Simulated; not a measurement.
# Lu2Ir2O7 (Fd-3m): the volume at zero pressure, part 3 of 4

Aim: the volume at which the pressure of Lu2Ir2O7 (Fd-3m) vanishes.

DFT r²SCAN, scalar-relativistic, plane waves, PAW. The steps go on from the part before.

**4. A new volume, run 3**

Input file input.yaml:

```yaml
crystal:
  lattice:
    - [0.0, 5.0146569827, 5.0146569827]
    - [5.0146569827, 0.0, 5.0146569827]
    - [5.0146569827, 5.0146569827, 0.0]
  atoms:
    - { symbol: Lu, position: [0.125, 0.625, 0.625] }
    - { symbol: Lu, position: [0.625, 0.125, 0.625] }
    - { symbol: Lu, position: [0.625, 0.625, 0.125] }
    - { symbol: Lu, position: [0.625, 0.625, 0.625] }
    - { symbol: Ir, position: [0.625, 0.125, 0.125], spin: 0.55 }
    - { symbol: Ir, position: [0.125, 0.625, 0.125], spin: 0.55 }
    - { symbol: Ir, position: [0.125, 0.125, 0.625], spin: 0.55 }
    - { symbol: Ir, position: [0.125, 0.125, 0.125], spin: 0.55 }
    - { symbol: O, position: [0.2139909895, 0.2139909895, 0.7860090105] }
    - { symbol: O, position: [0.7860090105, 0.7860090105, 0.2139909895] }
    - { symbol: O, position: [0.2139909895, 0.7860090105, 0.2139909895] }
    - { symbol: O, position: [0.7860090105, 0.2139909895, 0.7860090105] }
    - { symbol: O, position: [0.7860090105, 0.2139909895, 0.2139909895] }
    - { symbol: O, position: [0.2139909895, 0.7860090105, 0.7860090105] }
    - { symbol: O, position: [0.0360090105, 0.0360090105, 0.4639909895] }
    - { symbol: O, position: [0.4639909895, 0.4639909895, 0.0360090105] }
    - { symbol: O, position: [0.0360090105, 0.4639909895, 0.0360090105] }
    - { symbol: O, position: [0.4639909895, 0.0360090105, 0.4639909895] }
    - { symbol: O, position: [0.4639909895, 0.0360090105, 0.0360090105] }
    - { symbol: O, position: [0.0360090105, 0.4639909895, 0.4639909895] }
    - { symbol: O, position: [0.75, 0.75, 0.75] }
    - { symbol: O, position: [0.5, 0.5, 0.5] }
basis:
  ecutwfc: 500
  ecutrho_ratio: 4
kpoints:
  mp_grid: { grid: [4, 4, 4] }
hamiltonian:
  xc: r2scan
scf:
  occupations: { method: gaussian, width: 0.05 }
output:
  forces: true
  stress: true
  eigenvalues: true
  populations: true
magnetization:
  spin_polarized: true
relax:
  f_tol: 0.04
  max_steps: 40
```

Started as:

```
dft run input.yaml --threads 8 --pin off --max-ram 22528MiB --backend cpu --events-out ev --progress --plain --runs-dir out
```

Log:

```text
Warning: output.stress: scf.convergence.dr2_threshold = 1e-7 eV (the SCF's general default) is looser than the 2.2e-9 eV advised for a printed stress (1e-10 eV for each atom of the cell: 22). What an SCF threshold leaves in a stress goes as its square root, and in the free energy as the threshold itself, and one threshold admits the most on a small cell: of the crystals measured, under no hybrid functional and no lock of the moments, on runs that ended without the residual-converged pass, on stresses that held no estimate of that error, the worst erred by over 100 MPa in a component at 1e-7 eV an atom and by under 5 at 1e-10. Every solve of this run answers to scf.convergence.dr2_threshold, and the tensor of one is reported: a single SCF on the reported geometry and on this run's grids (its basis.xc_grid and basis.ecutrho_ratio typed), with scf.convergence.dr2_threshold at 2.2e-9 eV or tighter, prints it and tightens no other solve. Else set scf.convergence.dr2_threshold to 2.2e-9 eV or tighter. The threshold is an SCF's pass mark: one that does not reach it within its budget of iterations ends unconverged, or closes short of it on a stop that the run arms, and scf.convergence.dr2_threshold's page says what that costs each kind of run
Warning: RAYON_NUM_THREADS=8 ignored (pool sized by the plan → 8); use --threads N
Lu: projections on atomic orbitals take those of the free atom [Kr 4d10] 4f14 5s2 5p6 5d1 6s2, of charge +0.00 (hamiltonian.pseudopotentials.projection_atoms); the dataset's partial waves leave at most 5.1e-5 of an orbital's norm unspanned inside its sphere
Engine: dft, x86_64-unknown-linux-gnu
Pseudopotentials: kind: paw
Pseudopotential: Lu, paw, valence charge 25, recommended cutoff 500 eV (meta_gga), Lu.paw
Pseudopotential: Ir, paw, valence charge 17, recommended cutoff 500 eV (meta_gga), Ir.paw
Pseudopotential: O, paw, valence charge 6, recommended cutoff 500 eV (meta_gga), O.paw
Functional definition: r2SCAN
  parameter k0 = 0.174
  parameter k1 = 0.065
  parameter a1 = 4.9479
  exchange = r2scan_x(k0 = k0, k1 = k1, a1 = a1)
  correlation = r2scan_c
Crystal: 22 atoms, lattice volume = 252.205 Å³
Basis set: ecut = 500 eV, 6375 PW (Γ), exchange–correlation on 216×216×216 points (64 copies of the dense FFT grid, shifted against one another)
Bands: 153, of which v1, the nominal top of the filled ones, is band 126 counted from 1 (125 counted from 0)
Symmetry: 48 space group operations
Space group: Fd-3m (ITA 227), of the structure as read, at distance tolerance 6.3e-5 Å
Magnetic group: BNS 227.128 (UNI 1630), of the structure as read, at distance tolerance 6.3e-5 Å
k-points: 8 of 64
Non-local potential: Lu, projectors of the file, l = 0: 3, l = 1: 2, l = 2: 2, l = 3: 3
Non-local potential: Ir, projectors of the file, l = 0: 3, l = 1: 2, l = 2: 2, l = 3: 1
Non-local potential: O, projectors of the file, l = 0: 2, l = 1: 2, l = 2: 1
PAW form: soft (Blöchl's): semilocal exchange-correlation on the pseudo side does not see the compensation charge
PAW frozen core: Lu, regenerated for the run's functional (the file was generated under x = pbe(κ = 0.804, μ = 0.2195149727645171), c = pbe(β = 0.06672455060314922))
PAW frozen core: Ir, regenerated for the run's functional (the file was generated under x = pbe(κ = 0.804, μ = 0.2195149727645171), c = pbe(β = 0.06672455060314922))
PAW frozen core: O, regenerated for the run's functional (the file was generated under x = pbe(κ = 0.804, μ = 0.2195149727645171), c = pbe(β = 0.06672455060314922))
PAW one-centre angular grid: Lu, 974 points (default); XC on 160 Gauss nodes
PAW one-centre angular grid: Ir, 590 points (default); XC on 160 Gauss nodes
PAW one-centre angular grid: O, 302 points (default); XC on 160 Gauss nodes
Initial density: superposition of atomic densities (chi_scale 0.1, normalization cell, long waves kept (reshape's long-wave potential 0.21 eV rms))
Starting moments: Σ|m| = 2.2 μB on 4 of 22 sites
Initial wavefunctions: pseudopotential atomic-orbital guess
Functional: x = r2scan, c = r2scan; τ floored in thin density (d = 2e-4 eV/Å³)
SCF iter   1: F=—  HF=-114759.571289 eV  |F-HF|=—  |Δ(HF+E_count)|=         —  Δρ=6.57e-2 (↑6.57e-2 ↓6.30e-2)  dr2=8.53e1  dr2_τ=8.11e-1  dr2_m=6.12e-2  M=2.358 μB ∫|m|=2.470 μB  β_m=1.00  ethr=3.10e-3  ⟨swp⟩=4.5  Hψ=8403  notcnv=0  defer=14
Mixer restart at iter 1: flushing history
preconditioner: auto → Kerker (q_TF=auto, 2.728 Å⁻¹)  [metal: Δε(μ)=0.025 eV  Ē_g=12.519 eV  σ=0.050 eV  W_gap=0.27  n_scr=64 (ndim 8)  ℏωp=32.1 eV  f_vac=0.000  D(μ)=18.66/eV (n_scr^D=180)]
spin=Collinear: Kerker preconditioning applied to the charge; magnetization (m = ρ↑ − ρ↓) channel mixes plain (no charge-response kernel on spin).
SCF iter   2: F=—  HF=-114752.195163 eV  |F-HF|=—  |Δ(HF+E_count)|=    7.38e0  Δρ=4.27e-2 (↑4.27e-2 ↓4.20e-2)  dr2=3.66e1  dr2_τ=1.36e-1  dr2_m=4.83e-2  M=2.934 μB ∫|m|=2.962 μB  β_m=0.67  ethr=3.10e-3  ⟨swp⟩=2.8  Hψ=4745  notcnv=0  defer=278  κ⁻¹=1.0e0(r=1)
SCF iter   3: F=—  HF=-114746.369643 eV  |F-HF|=—  |Δ(HF+E_count)|=    5.83e0  Δρ=2.20e-2 (↑1.97e-2 ↓2.20e-2)  dr2=1.20e1  dr2_τ=9.10e-2  dr2_m=3.63e-2  M=3.771 μB ∫|m|=3.837 μB  β_m=1.00  ethr=3.10e-3  ⟨swp⟩=3.0  Hψ=4627  notcnv=0  defer=293  κ⁻¹=7.8e-2(r=2)
SCF iter   4: F=—  HF=-114743.411001 eV  |F-HF|=—  |Δ(HF+E_count)|=    2.96e0  Δρ=1.31e-2 (↑1.31e-2 ↓1.28e-2)  dr2=3.25e0  dr2_τ=2.13e-2  dr2_m=4.46e-2  M=4.000 μB ∫|m|=4.115 μB  β_m=1.00  ethr=3.10e-3  ⟨swp⟩=3.7  Hψ=4921  notcnv=0  defer=327  κ⁻¹=1.9e-2(r=3)
SCF iter   5: F=—  HF=-114743.335187 eV  |F-HF|=—  |Δ(HF+E_count)|=   7.58e-2  Δρ=1.22e-2 (↑1.22e-2 ↓1.20e-2)  dr2=1.84e0  dr2_τ=1.58e-2  dr2_m=3.99e-3  M=4.000 μB ∫|m|=4.101 μB  β_m=0.67  ethr=1.29e-3  ⟨swp⟩=2.1  Hψ=2907  notcnv=0  defer=335  κ⁻¹=6.0e-3(r=4)
SCF iter   6: F=—  HF=-114743.565766 eV  |F-HF|=—  |Δ(HF+E_count)|=   2.31e-1  Δρ=8.11e-3 (↑8.11e-3 ↓7.95e-3)  dr2=8.33e-1  dr2_τ=6.55e-3  dr2_m=1.74e-2  M=3.834 μB ∫|m|=3.930 μB  β_m=1.00  ethr=7.32e-4  ⟨swp⟩=2.1  Hψ=4871  notcnv=0  defer=332  κ⁻¹=1.3e-3(r=5)
SCF iter   7: F=—  HF=-114743.366803 eV  |F-HF|=—  |Δ(HF+E_count)|=         —  Δρ=3.31e-3 (↑3.18e-3 ↓3.31e-3)  dr2=1.16e-1  dr2_τ=3.77e-3  dr2_m=5.98e-3  M=3.896 μB ∫|m|=3.986 μB  β_m=1.00  ethr=3.30e-4  ⟨swp⟩=2.0  Hψ=4500  notcnv=0  defer=332
Mixer restart at iter 7: flushing history
SCF iter   8: F=—  HF=-114743.295732 eV  |F-HF|=—  |Δ(HF+E_count)|=         —  Δρ=2.45e-3 (↑2.26e-3 ↓2.45e-3)  dr2=8.78e-2  dr2_τ=1.15e-3  dr2_m=4.66e-4  M=3.953 μB ∫|m|=4.047 μB  β_m=1.00  ethr=4.62e-5  ⟨swp⟩=2.1  Hψ=4306  notcnv=0  defer=331
Mixer restart at iter 8: flushing history
SCF iter   9: F=—  HF=-114743.357136 eV  |F-HF|=—  |Δ(HF+E_count)|=   6.14e-2  Δρ=1.88e-3 (↑1.85e-3 ↓1.88e-3)  dr2=6.97e-2  dr2_τ=6.15e-4  dr2_m=1.06e-4  M=3.975 μB ∫|m|=4.073 μB  β_m=1.00  ethr=3.48e-5  ⟨swp⟩=2.0  Hψ=2512  notcnv=0  defer=331  κ⁻¹=1.0e0(r=1)
SCF iter  10: F=—  HF=-114743.430000 eV  |F-HF|=—  |Δ(HF+E_count)|=   7.29e-2  Δρ=1.58e-3 (↑1.53e-3 ↓1.58e-3)  dr2=5.74e-2  dr2_τ=2.79e-4  dr2_m=1.97e-5  M=3.989 μB ∫|m|=4.090 μB  β_m=1.00  ethr=2.76e-5  ⟨swp⟩=2.0  Hψ=2512  notcnv=0  defer=331  κ⁻¹=6.4e-2(r=2)
SCF iter  11: F=—  HF=-114743.466344 eV  |F-HF|=—  |Δ(HF+E_count)|=   3.63e-2  Δρ=1.01e-3 (↑1.01e-3 ↓1.01e-3)  dr2=3.59e-2  dr2_τ=7.08e-5  dr2_m=1.29e-5  M=3.991 μB ∫|m|=4.090 μB  β_m=1.00  ethr=2.28e-5  ⟨swp⟩=2.5  Hψ=3361  notcnv=0  defer=331  κ⁻¹=4.0e-2(r=3)
SCF iter  12: F=—  HF=-114743.424334 eV  |F-HF|=—  |Δ(HF+E_count)|=   4.20e-2  Δρ=9.96e-4 (↑8.67e-4 ↓9.96e-4)  dr2=9.45e-3  dr2_τ=1.71e-4  dr2_m=5.02e-5  M=3.992 μB ∫|m|=4.090 μB  β_m=1.00  ethr=1.43e-5  ⟨swp⟩=2.1  Hψ=4691  notcnv=0  defer=329  κ⁻¹=5.9e-3(r=4)
SCF iter  13: F=—  HF=-114743.448356 eV  |F-HF|=—  |Δ(HF+E_count)|=   2.40e-2  Δρ=6.68e-4 (↑6.48e-4 ↓6.68e-4)  dr2=2.78e-3  dr2_τ=7.42e-5  dr2_m=6.74e-5  M=3.994 μB ∫|m|=4.095 μB  β_m=1.00  ethr=3.75e-6  ⟨swp⟩=2.1  Hψ=4555  notcnv=0  defer=328  κ⁻¹=3.0e-3(r=5)
SCF iter  14: F=—  HF=-114743.457234 eV  |F-HF|=—  |Δ(HF+E_count)|=   8.88e-3  Δρ=4.93e-4 (↑4.67e-4 ↓4.93e-4)  dr2=1.41e-3  dr2_τ=2.83e-5  dr2_m=1.11e-5  M=3.991 μB ∫|m|=4.092 μB  β_m=1.00  ethr=1.10e-6  ⟨swp⟩=2.0  Hψ=4405  notcnv=0  defer=328  κ⁻¹=2.8e-3(r=6)
SCF iter  15: F=—  HF=-114743.458947 eV  |F-HF|=—  |Δ(HF+E_count)|=   1.71e-3  Δρ=2.32e-4 (↑2.32e-4 ↓2.18e-4)  dr2=2.53e-4  dr2_τ=7.05e-6  dr2_m=2.11e-6  M=3.989 μB ∫|m|=4.089 μB  β_m=1.00  ethr=5.58e-7  ⟨swp⟩=2.0  Hψ=4405  notcnv=0  defer=328  κ⁻¹=1.7e-3(r=7)
SCF iter  16: F=—  HF=-114743.459254 eV  |F-HF|=—  |Δ(HF+E_count)|=   3.07e-4  Δρ=6.86e-5 (↑6.72e-5 ↓6.86e-5)  dr2=1.71e-5  dr2_τ=6.91e-7  dr2_m=1.32e-6  M=3.989 μB ∫|m|=4.089 μB  β_m=1.00  ethr=1.00e-7  ⟨swp⟩=2.0  Hψ=4433  notcnv=0  defer=328  κ⁻¹=1.9e-4(r=8)
SCF iter  17: F=-114743.459344 eV  HF=-114743.459344 eV  |F-HF|=5.07e-7  |Δ(HF+E_count)|=   9.01e-5  Δρ=4.29e-5 (↑4.23e-5 ↓4.29e-5)  dr2=8.61e-6  dr2_τ=2.81e-7  dr2_m=1.96e-7  M=3.989 μB ∫|m|=4.090 μB  ethr=6.80e-9  ⟨swp⟩=8.8  Hψ=11371  notcnv=0
SCF 1 converged in 17 iterations: F = -114743.459344 eV  dr2 = 8.61e-6
relax step   1: F+E_penalty+E_count = -114743.45934374 eV  Δ(F+E_penalty+E_count) = +0.000e0 eV  max|allowed force component| = 2.042e-1 eV/Å  Δτ_max = 0.0000 Å  (17 SCF iters, dr2 threshold 4.00e-5 eV, accepted)
[... 17 lines left out ...]
relax step   2: F+E_penalty+E_count = -114743.47392619 eV  Δ(F+E_penalty+E_count) = -1.458e-2 eV  max|allowed force component| = 1.420e-3 eV/Å  Δτ_max = 0.0120 Å  (10 SCF iters, dr2 threshold 2.61e-6 eV, accepted)
[... 8 lines left out ...]
relax step   3: F+E_penalty+E_count = -114743.47392632 eV  Δ(F+E_penalty+E_count) = -1.353e-7 eV  max|allowed force component| = 1.420e-3 eV/Å  Δτ_max = 0.0000 Å  (5 SCF iters, accepted)
iter 1 solved again at ethr=4.88e-12 eV; its pass at ethr=3.10e-3 eV (dr2=1.23e-8 eV) is discarded
SCF iter   1: F=—  HF=-114743.473926 eV  |F-HF|=—  |Δ(HF+E_count)|=         —  Δρ=1.34e-6 (↑1.34e-6 ↓1.34e-6)  dr2=1.25e-8  dr2_τ=2.21e-10  dr2_m=4.42e-10  M=3.996 μB ∫|m|=4.097 μB  β_m=1.00  ethr=4.88e-12  ⟨swp⟩=2.0  Hψ=8085  notcnv=0
spin=Collinear: Kerker preconditioning applied to the charge; magnetization (m = ρ↑ − ρ↓) channel mixes plain (no charge-response kernel on spin).
SCF iter   2: F=-114743.473926 eV  HF=-114743.473926 eV  |F-HF|=5.57e-9  |Δ(HF+E_count)|=   1.08e-9  Δρ=1.08e-6 (↑1.08e-6 ↓1.06e-6)  dr2=1.00e-8  dr2_τ=2.14e-10  dr2_m=1.42e-10  M=3.996 μB ∫|m|=4.097 μB  ethr=4.88e-12  ⟨swp⟩=2.4  Hψ=7154  notcnv=0
SCF 4 converged in 2 iterations: F = -114743.473926 eV  dr2 = 1.00e-8
SCF converged after 2 iterations
Stability not checked: this state was not tested for a lower state beside it, because the mixer in use, unlike msr1, does not test its closes by its own steps (another_mixer; see scf.mixing.algorithm and scf.lower_state_search)
Magnetization: 3.9956 μB (127.9978 up, 124.0022 down)
Absolute magnetization: 4.0988 μB (∫|ρ↑−ρ↓|, with the PAW one-centre terms)
Spin contamination: 0.0081 ħ² per cell (⟨S²⟩ above its minimum at these occupations)
Per-site moments (μB) at R_I (Å): [(0.008765306367048685, 0.8957066947709146), (0.008765306367048762, 0.8957066947709146), (0.008765306367048621, 0.8957066947709146), (0.008765306367048564, 0.8957066947709147), (0.49219039849550617, 0.8210217366630783), (0.4921903984955063, 0.8210217366630783), (0.49219039849550694, 0.8210217366630785), (0.49219039849550633, 0.8210217366630784), (0.08971738425035976, 0.8210217366630785), (0.0897173842503599, 0.8210217366630788), (0.08971738425035966, 0.8210217366630783), (0.08971738425035981, 0.8210217366630788), (0.08971738425035959, 0.8210217366630783), (0.0897173842503598, 0.8210217366630788), (0.08971738425035973, 0.8210217366630784), (0.08971738425035969, 0.8210217366630784), (0.08971738425035959, 0.8210217366630784), (0.0897173842503597, 0.8210217366630784), (0.08971738425035974, 0.8210217366630784), (0.08971738425035958, 0.8210217366630784), (0.002798905599160708, 0.8957066947709147), (0.0027989055991607457, 0.8957066947709146)]
Free energy (F): -114743.473926 eV
Harris-Foulkes:  -114743.473926 eV  (|F-HF|=5.57e-9)
Internal energy: -114743.467084 eV  (E = F + TS)
E sigma→0 (E₀):  -114743.470505 eV
Entropy (-TS):   -0.006842 eV (-0.311 meV/atom)
Fermi energy:    14.580652 eV
--- Per-component energies (eV) ---
  E_band       = -607.720160
  E_kinetic    = 6644.989661
  E_local      = -35901.967818  (includes V_loc(G=0)·N_el)
  E_nonlocal   = 3246.966454
  E_hartree    = 14581.362755
  E_xc         = -2908.842328
  E_vxc        = -3977.698529  (∫ρ·V_xc dr)
  E_paw        = -68772.186446  (= ΣΔE_a)
  E_vpaw       = -20.007673  (= ΣTr[D̂ρ^β])
  E_aug_tail   = 0.014635  (compensation charges beyond the density's cutoff)
  E_vtau       = 237.261003  (kinetic-family band-sum trace: ∫τ·v_τ [+ j·A + Jᵃ·Aᵃ] dr)
  E_ewald      = -31634.799342
  E_core_change = 0.995345  (= ΣΔE_core)
  E_smearing   = -0.006842  (= −TS)
  E_closure    = 0.000000  (closes the sum)
  Σ components = -114743.473926   (vs F -114743.473926, Δ=0.00e0)
--- Forces (eV/Å), atoms counted from 1 ---
  atom   1  Lu     0.00000000     0.00000000     0.00000000
  atom   2  Lu     0.00000000    -0.00000000    -0.00000000
  atom   3  Lu     0.00000000    -0.00000000     0.00000000
  atom   4  Lu     0.00000000    -0.00000000     0.00000000
  atom   5  Ir     0.00000000    -0.00000000    -0.00000000
  atom   6  Ir     0.00000000    -0.00000000    -0.00000000
  atom   7  Ir     0.00000000     0.00000000    -0.00000000
  atom   8  Ir     0.00000000     0.00000000    -0.00000000
  atom   9  O      0.00000000     0.00000000    -0.00142212
  atom  10  O      0.00000000     0.00000000     0.00142212
  atom  11  O     -0.00000000    -0.00142212    -0.00000000
  atom  12  O      0.00000000     0.00142212    -0.00000000
  atom  13  O     -0.00142212    -0.00000000     0.00000000
  atom  14  O      0.00142212     0.00000000     0.00000000
  atom  15  O     -0.00000000    -0.00000000     0.00142212
  atom  16  O     -0.00000000    -0.00000000    -0.00142212
  atom  17  O     -0.00000000     0.00142212     0.00000000
  atom  18  O      0.00000000    -0.00142212     0.00000000
  atom  19  O      0.00142212    -0.00000000    -0.00000000
  atom  20  O     -0.00142212    -0.00000000    -0.00000000
  atom  21  O     -0.00000000     0.00000000    -0.00000000
  atom  22  O     -0.00000000     0.00000000    -0.00000000
  max |Σ_I F_I| component: 3.20e-17 eV/Å
--- Stress (GPa, compression-positive) ---
        2.523279       0.000000       0.000000
        0.000000       2.523279       0.000000
        0.000000      -0.000000       2.523279
  P = ⅓ Tr σ = 2.5233 GPa (25.233 kbar)
--- Band table (eV; the first three rows and the last of 16) ---
  k-point 0 ↑: bands = ["-80.5023", "-80.5014", "-80.5014", "-80.5014", "-42.0322", "-42.0136", "-42.0136", "-42.0136", "-37.0212", "-37.0212", "-37.0157", "-37.0157", "-37.0157", "-36.9970", "-36.9970", "-36.9970", "-36.4209", "-36.3847", "-36.3847", "-36.3847", "-12.9417", "-12.3448", "-12.3448", "-12.3448", "-12.3336", "-12.3336", "-12.0717", "-12.0717", "-12.0717", "-12.0190", "-12.0190", "-12.0190", "-6.7595", "-5.8909", "-5.8909", "-5.8909", "-5.4241", "-5.4241", "-5.1518", "-4.9900", "-4.9900", "-4.8491", "-4.8491", "-4.8491", "-4.4951", "-3.5117", "5.8764", "5.8764", "5.8764", "6.7943", "6.7943", "6.7943", "6.9060", "6.9060", "6.9060", "7.6348", "8.4428", "8.4428", "9.0065", "9.0065", "9.0065", "9.1121", "9.1121", "9.1121", "9.3073", "9.7375", "9.7375", "9.7375", "10.0811", "10.0811", "10.0811", "10.2282", "10.2282", "10.2282", "10.4119", "10.4119", "10.4119", "10.4428", "10.4428", "10.4428", "10.6485", "10.6485", "10.6485", "10.6746", "10.6746", "10.9088", "10.9088", "10.9088", "10.9608", "10.9608", "10.9629", "10.9721", "10.9721", "10.9721", "10.9823", "10.9869", "10.9869", "10.9869", "11.0580", "11.0580", "11.0580", "11.2568", "11.3846", "11.3846", "11.3846", "11.4087", "11.4087", "11.4087", "11.4281", "11.4281", "12.1307", "12.1307", "12.1307", "12.1813", "12.1813", "12.3957", "12.3957", "12.3957", "13.0162", "13.1591", "13.1591", "13.1591", "13.3854", "13.3854", "13.3854", "14.0598", "14.0598", "14.0598", "17.1437", "17.1437", "17.7768", "17.7768", "17.7768", "18.9211", "19.1013", "19.1013", "19.1013", "19.6346", "19.6346", "19.6346", "19.9461", "19.9461", "21.6967", "21.6967", "21.6967", "21.7409", "22.2435", "22.2435", "22.7195", "22.7413", "22.7413", "22.7413", "22.9424"]
[... 3 lines left out ...]
--- Relaxed structure (3 steps of the walk, 3 accepted, 0 SCFs on fresh bases) ---
  F+E_penalty+E_count = -114743.47392632 eV   max|allowed force component| = 1.420e-3 eV/Å
  atoms:
    - { symbol: Lu, position: [0.125, 0.6249999999999999, 0.6249999999999998] }
    - { symbol: Lu, position: [0.6249999999999999, 0.125, 0.6249999999999998] }
    - { symbol: Lu, position: [0.6249999999999999, 0.6249999999999999, 0.125] }
    - { symbol: Lu, position: [0.6249999999999999, 0.6249999999999999, 0.6249999999999999] }
    - { symbol: Ir, position: [0.6249999999999999, 0.125, 0.125] }
    - { symbol: Ir, position: [0.125, 0.6249999999999999, 0.125] }
    - { symbol: Ir, position: [0.12499999999999999, 0.12499999999999999, 0.6249999999999999] }
    - { symbol: Ir, position: [0.12499999999999999, 0.12499999999999999, 0.12499999999999999] }
    - { symbol: O, position: [0.21518825268104116, 0.21518825268104116, 0.7848117473189588] }
    - { symbol: O, position: [0.7848117473189586, 0.7848117473189586, 0.21518825268104125] }
    - { symbol: O, position: [0.2151882526810412, 0.7848117473189586, 0.2151882526810412] }
    - { symbol: O, position: [0.7848117473189586, 0.21518825268104125, 0.7848117473189586] }
    - { symbol: O, position: [0.7848117473189586, 0.2151882526810412, 0.2151882526810412] }
    - { symbol: O, position: [0.21518825268104125, 0.7848117473189586, 0.7848117473189586] }
    - { symbol: O, position: [0.03481174731895877, 0.03481174731895877, 0.4651882526810412] }
    - { symbol: O, position: [0.4651882526810412, 0.4651882526810412, 0.03481174731895875] }
    - { symbol: O, position: [0.03481174731895878, 0.46518825268104114, 0.03481174731895878] }
    - { symbol: O, position: [0.4651882526810412, 0.03481174731895875, 0.46518825268104114] }
    - { symbol: O, position: [0.46518825268104114, 0.03481174731895878, 0.03481174731895878] }
    - { symbol: O, position: [0.03481174731895875, 0.4651882526810412, 0.46518825268104114] }
    - { symbol: O, position: [0.7499999999999999, 0.7499999999999999, 0.7499999999999999] }
    - { symbol: O, position: [0.49999999999999994, 0.49999999999999994, 0.49999999999999994] }
--- Löwdin populations: 22 sites ---
  site symbol       q [e]    m [muB]
     0     Lu     23.8893     0.0128
     1     Lu     23.8893     0.0128
     2     Lu     23.8893     0.0128
     3     Lu     23.8893     0.0128
     4     Ir     15.4984     0.6638
     5     Ir     15.4984     0.6638
     6     Ir     15.4984     0.6638
     7     Ir     15.4984     0.6638
     8      O      6.6982     0.1055
     9      O      6.6982     0.1055
    10      O      6.6982     0.1055
    11      O      6.6982     0.1055
    12      O      6.6982     0.1055
    13      O      6.6982     0.1055
    14      O      6.6982     0.1055
    15      O      6.6982     0.1055
    16      O      6.6982     0.1055
    17      O      6.6982     0.1055
    18      O      6.6982     0.1055
    19      O      6.6982     0.1055
    20      O      6.6655     0.0026
    21      O      6.6655     0.0026
  spilling = 0.002937 (of n_electrons = 252.000000)
```

Run time: 1.7 min. Hardware: 8 threads of Intel Xeon at 2.50GHz (Skylake/Cascade Lake), shared host; peak memory 2.8 GiB.

How the relaxation went:

| step | energy from step 1 (meV/atom) | largest force component (eV/Å) |
| --- | --- | --- |
| 1 | 0.0 | 0.204 |
| 2 | -0.7 | 0.001 |
| 3 | -0.7 | 0.001 |

Step 1 is the start. The run keeps the 48 symmetry operations that it found, so it can't reach a distortion that breaks them.

Read off: volume 11.464 Å³/atom, pressure 2.52 GPa, a metal on this mesh, spin moments in the atoms' spheres Ir 0.49; O 0.09 μB.

[end of part 3 of 4]
